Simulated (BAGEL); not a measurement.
# C2H6Ge (SMILES C=[CH][GeH3]): levels of theory compared

We compute a comparison of 3 runs (HF/STO-3G, HF/def2-SVP, B3LYP/6-31G*) of C2H6Ge. 

Program for the calculation: BAGEL 1.2.2.

5 further runs of the same task are left out: 5 that didn't finish. Runs told in other sessions of the task aren't counted.

## Step 1: The molecule

The species is C2H6Ge (9 atoms), meant as a singlet with charge 0. SMILES: `C=[CH][GeH3]`. The C2–H6 distance was set to 1.958 Å, away from the relaxed value. At this shape a bond of the SMILES string is far longer than usual.

Bond lengths: C1–C2 1.327 Å, C2–Ge3 1.938 Å, C1–H4 1.086 Å, C1–H5 1.087 Å, Ge3–H7 1.539 Å, Ge3–H8 1.538 Å, Ge3–H9 1.539 Å. Angles: C1–C2–Ge3 123.1°, C2–C1–H4 122.0°, C2–C1–H5 121.9°, C2–Ge3–H7 110.6°, C2–Ge3–H8 108.6°, C2–Ge3–H9 110.6°, H4–C1–H5 116.1°, H7–Ge3–H8 109.5°, H7–Ge3–H9 108.0°, H8–Ge3–H9 109.5°.

## Step 2: A single-point energy at HF/STO-3G (density fitting with qzvpp-jkfit) (run 1)

File calc.json:

```json
{ "bagel": [

{
  "title": "molecule",
  "basis": "sto-3g",
  "df_basis": "qzvpp-jkfit",
  "angstrom": true,
  "geometry": [
    { "atom": "C", "xyz": [      -1.122774,       0.090250,      -1.397113 ] },
    { "atom": "C", "xyz": [      -0.287474,       0.019850,      -0.367913 ] },
    { "atom": "Ge", "xyz": [       0.192026,      -1.649050,       0.492687 ] },
    { "atom": "H", "xyz": [      -1.590574,      -0.794250,      -1.820413 ] },
    { "atom": "H", "xyz": [      -1.378374,       1.036950,      -1.865613 ] },
    { "atom": "H", "xyz": [       0.503100,       1.673900,       0.320600 ] },
    { "atom": "H", "xyz": [       1.710426,      -1.885950,       0.406587 ] },
    { "atom": "H", "xyz": [      -0.548274,      -2.796050,      -0.214913 ] },
    { "atom": "H", "xyz": [      -0.200474,      -1.623450,       1.980787 ] }
  ]
},

{ "title": "hf" },

{ "title": "print", "file": "orbitals.molden", "orbitals": true }

]}
```

Command:

```bash
$ BAGEL_NUM_THREADS=1 BAGEL calc.json > calc.out
```

The log of the run:

```text
* using 1 threads per process

  ===============================================================
  ===============================================================

  *** Geometry ***

  { "atom" : "C", "xyz" : [     -2.121735,      0.170548,     -2.640161 ] },
  { "atom" : "C", "xyz" : [     -0.543247,      0.037511,     -0.695255 ] },
  { "atom" : "Ge", "xyz" : [      0.362877,     -3.116253,      0.931043 ] },
  { "atom" : "H", "xyz" : [     -3.005749,     -1.500915,     -3.440082 ] },
  { "atom" : "H", "xyz" : [     -2.604749,      1.959552,     -3.525498 ] },
  { "atom" : "H", "xyz" : [      0.950721,      3.163213,      0.605846 ] },
  { "atom" : "H", "xyz" : [      3.232237,     -3.563929,      0.768338 ] },
  { "atom" : "H", "xyz" : [     -1.036088,     -5.283769,     -0.406127 ] },
  { "atom" : "H", "xyz" : [     -0.378841,     -3.067876,      3.743145 ] },

  Number of auxiliary basis functions:      524

  Since a DF basis is specified, we compute 2- and 3-index integrals:
    o Being stored without compression. Storage requirement is 0.005 GB

  Number of basis functions:       34
  Number of electrons      :       50

    * METHOD: MOLECULE                             0.18

  *** RHF ***

  === Nuclear Repulsion ===
   169.9509636301

      * DIIS with orbital gradients will be used.

  === RHF iteration (sto-3g) ===
      0      -2129.76681076          0.00802820           0.03
      1      -2129.79798378          0.00370474           0.02
      2      -2129.80225389          0.00150594           0.02
      3      -2129.80312479          0.00026933           0.02
      4      -2129.80315639          0.00005474           0.02
      5      -2129.80315841          0.00001543           0.02
      6      -2129.80315859          0.00000309           0.02
      7      -2129.80315859          0.00000063           0.02
      8      -2129.80315859          0.00000027           0.02
      9      -2129.80315859          0.00000009           0.02
     10      -2129.80315859          0.00000003           0.02
     11      -2129.80315859          0.00000001           0.02
    * SCF iteration converged.

    * Permanent dipole moment:
           (    0.067264,     0.318768,     0.029030) a.u.

    * METHOD: HF                                   0.38

    * METHOD: PRINT                                0.00

  ===============================================================
```

Run time: 0.68 s. Hardware: 1 thread of Arm Neoverse V2, shared host.

## Step 3: The energy at HF/def2-SVP (density fitting with qzvpp-jkfit) (run 2)

File hf.json:

```json
{ "bagel": [

{
  "title": "molecule",
  "basis": "svp",
  "df_basis": "qzvpp-jkfit",
  "angstrom": true,
  "geometry": [
    { "atom": "C", "xyz": [      -1.122774,       0.090250,      -1.397113 ] },
    { "atom": "C", "xyz": [      -0.287474,       0.019850,      -0.367913 ] },
    { "atom": "Ge", "xyz": [       0.192026,      -1.649050,       0.492687 ] },
    { "atom": "H", "xyz": [      -1.590574,      -0.794250,      -1.820413 ] },
    { "atom": "H", "xyz": [      -1.378374,       1.036950,      -1.865613 ] },
    { "atom": "H", "xyz": [       0.503100,       1.673900,       0.320600 ] },
    { "atom": "H", "xyz": [       1.710426,      -1.885950,       0.406587 ] },
    { "atom": "H", "xyz": [      -0.548274,      -2.796050,      -0.214913 ] },
    { "atom": "H", "xyz": [      -0.200474,      -1.623450,       1.980787 ] }
  ]
},

{
  "title": "hf"
},

{
  "title": "print",
  "file": "orbitals.molden",
  "orbitals": true
}

]}
```

Command:

```bash
$ BAGEL_NUM_THREADS=1 BAGEL hf.json > hf.out
```

The log of the run:

```text
* using 1 threads per process

  ===============================================================
  ===============================================================

  *** Geometry ***

  { "atom" : "C", "xyz" : [     -2.121735,      0.170548,     -2.640161 ] },
  { "atom" : "C", "xyz" : [     -0.543247,      0.037511,     -0.695255 ] },
  { "atom" : "Ge", "xyz" : [      0.362877,     -3.116253,      0.931043 ] },
  { "atom" : "H", "xyz" : [     -3.005749,     -1.500915,     -3.440082 ] },
  { "atom" : "H", "xyz" : [     -2.604749,      1.959552,     -3.525498 ] },
  { "atom" : "H", "xyz" : [      0.950721,      3.163213,      0.605846 ] },
  { "atom" : "H", "xyz" : [      3.232237,     -3.563929,      0.768338 ] },
  { "atom" : "H", "xyz" : [     -1.036088,     -5.283769,     -0.406127 ] },
  { "atom" : "H", "xyz" : [     -0.378841,     -3.067876,      3.743145 ] },

  Number of auxiliary basis functions:      524

  Since a DF basis is specified, we compute 2- and 3-index integrals:
    o Being stored without compression. Storage requirement is 0.034 GB

  Number of basis functions:       90
  Number of electrons      :       50

    * METHOD: MOLECULE                             0.24

  *** RHF ***

  === Nuclear Repulsion ===
   169.9509636301

      * DIIS with orbital gradients will be used.

  === RHF iteration (svp) ===
      0      -2153.98337575          0.01202762           0.07
      1      -2154.07115968          0.00613713           0.07
      2      -2154.09141622          0.00142686           0.07
      3      -2154.09341695          0.00044265           0.07
      4      -2154.09357802          0.00017975           0.07
      5      -2154.09362024          0.00004899           0.07
      6      -2154.09362388          0.00001918           0.07
      7      -2154.09362424          0.00000681           0.07
      8      -2154.09362429          0.00000202           0.07
      9      -2154.09362430          0.00000057           0.07
     10      -2154.09362430          0.00000024           0.08
     11      -2154.09362430          0.00000010           0.07
     12      -2154.09362430          0.00000004           0.07
     13      -2154.09362430          0.00000001           0.07
     14      -2154.09362430          0.00000000           0.07
    * SCF iteration converged.

    * Permanent dipole moment:
           (    0.321281,     0.306329,     0.340480) a.u.

    * METHOD: HF                                   1.28

    * METHOD: PRINT                                0.01

  ===============================================================
```

Run time: 1.7 s. Hardware: 1 thread of Arm Neoverse V2, shared host.

## Step 4: The energy at B3LYP/6-31G(d) (density fitting with qzvpp-jkfit, spherical functions) (run 3)

File calc.json:

```json
{ "bagel" : [

{
  "title" : "molecule",
  "basis" : "6-31gs.json",
  "df_basis" : "qzvpp-jkfit",
  "angstrom" : "true",
  "geometry" : [
    { "atom" : "C", "xyz" : [      -1.122774,       0.090250,      -1.397113 ] },
    { "atom" : "C", "xyz" : [      -0.287474,       0.019850,      -0.367913 ] },
    { "atom" : "Ge", "xyz" : [       0.192026,      -1.649050,       0.492687 ] },
    { "atom" : "H", "xyz" : [      -1.590574,      -0.794250,      -1.820413 ] },
    { "atom" : "H", "xyz" : [      -1.378374,       1.036950,      -1.865613 ] },
    { "atom" : "H", "xyz" : [       0.503100,       1.673900,       0.320600 ] },
    { "atom" : "H", "xyz" : [       1.710426,      -1.885950,       0.406587 ] },
    { "atom" : "H", "xyz" : [      -0.548274,      -2.796050,      -0.214913 ] },
    { "atom" : "H", "xyz" : [      -0.200474,      -1.623450,       1.980787 ] }
  ]
},

{
  "title" : "ks",
  "xc_func" : "b3lyp"
},

{
  "title" : "print",
  "file" : "orbitals.molden",
  "orbitals" : "true"
}

]}
```

The basis set 6-31G* is read from a file made from the Basis Set Exchange's data (not shown).

Command:

```bash
$ BAGEL_NUM_THREADS=1 BAGEL calc.json > calc.out
```

The log of the run:

```text
* using 1 threads per process

  ===============================================================
  ===============================================================

  *** Geometry ***

  { "atom" : "C", "xyz" : [     -2.121735,      0.170548,     -2.640161 ] },
  { "atom" : "C", "xyz" : [     -0.543247,      0.037511,     -0.695255 ] },
  { "atom" : "Ge", "xyz" : [      0.362877,     -3.116253,      0.931043 ] },
  { "atom" : "H", "xyz" : [     -3.005749,     -1.500915,     -3.440082 ] },
  { "atom" : "H", "xyz" : [     -2.604749,      1.959552,     -3.525498 ] },
  { "atom" : "H", "xyz" : [      0.950721,      3.163213,      0.605846 ] },
  { "atom" : "H", "xyz" : [      3.232237,     -3.563929,      0.768338 ] },
  { "atom" : "H", "xyz" : [     -1.036088,     -5.283769,     -0.406127 ] },
  { "atom" : "H", "xyz" : [     -0.378841,     -3.067876,      3.743145 ] },

  Number of auxiliary basis functions:      524

  Since a DF basis is specified, we compute 2- and 3-index integrals:
    o Being stored without compression. Storage requirement is 0.022 GB

  Number of basis functions:       72
  Number of electrons      :       50

    * METHOD: MOLECULE                             0.24

  *** Kohn-Sham DFT ***

    * Removing 14398 points whose weight is below 1.00e-10
    * Grid points: 119756

  === Nuclear Repulsion ===
   169.9509636301

       - DIIS with orbital gradients will be used.

  === KS iteration (b3lyp / 6-31gs.json) ===
      0      -2062.72216565          0.08953689           0.32
      1      -1790.75292800          0.26203157           0.29
      2      -2023.18722488          0.13266565           0.30
      3      -2026.92787322          0.24043168           0.30
      4      -2033.02840026          0.21938102           0.29
      5      -2034.07004670          0.21886744           0.29
      6      -2044.33628670          0.22402443           0.29
      7      -2028.25488467          0.23394550           0.30
      8      -2069.58796428          0.14994686           0.30
      9      -2129.83435972          0.32270453           0.30
     10      -2073.45770176          0.20478632           0.30
     11      -2067.31159044          0.24716163           0.30
     12      -2056.11743806          0.24903623           0.30
     13      -2054.32368690          0.25109814           0.29
     14      -2070.49793993          0.15407595           0.30
     15      -2116.54971116          0.33606315           0.30
[... 21 lines of this table left out ...]
     37      -2156.41934625          0.00008466           0.30
     38      -2156.41934898          0.00001625           0.30
     39      -2156.41934913          0.00000220           0.30
     40      -2156.41934913          0.00000055           0.30
     41      -2156.41934913          0.00000011           0.30
     42      -2156.41934913          0.00000005           0.30
     43      -2156.41934913          0.00000001           0.30
     44      -2156.41934913          0.00000001           0.29
    * SCF iteration converged.

    * Permanent dipole moment:
           (    0.270087,     0.251501,     0.287284) a.u.

    * METHOD: KS                                  13.83

    * METHOD: PRINT                                0.01

  ===============================================================
```

It took 14 s on 1 thread of Arm Neoverse V2, shared host; peak memory 0.44 GiB.

## Step 5: All runs side by side

| run | level | energy (Eh) | dipole moment (D) | HOMO energy (eV) | LUMO energy (eV) | wall time |
| --- | --- | --- | --- | --- | --- | --- |
| 1 | HF/STO-3G (density fitting with qzvpp-jkfit) | -2129.803159 | 0.83 | -7.41 | 5.68 | 0.68 s |
| 2 | HF/def2-SVP (density fitting with qzvpp-jkfit) | -2154.093624 | 1.42 | -10.03 | 1.71 | 1.7 s |
| 3 | B3LYP/6-31G* (density fitting with qzvpp-jkfit, spherical functions) | -2156.419349 | 1.19 | -7.40 | -1.95 | 14 s |

## Step 6: Summary of results

```
            quantity           value
 run 3: total energy  -2156.41935 Eh
run 3: dipole moment          1.19 D
  run 3: HOMO energy        -7.40 eV
  run 3: LUMO energy        -1.95 eV
run 3: HOMO–LUMO gap         5.45 eV
```

**Reading.** The dipole moment (its size) runs from 0.83 D (HF/STO-3G) to 1.42 D (HF/def2-SVP). The HOMO–LUMO gap runs from 5.45 eV (B3LYP/6-31G*) to 13.09 eV (HF/STO-3G). The two ends differ in method and basis. In run 1 the basis is minimal, so the values are rough. In all runs a closed-shell determinant meets a far-stretched bond; if it breaks into open shells, such a determinant describes it badly, and no broken-symmetry solution was shown. All runs together took 17 s, the longest 14 s.
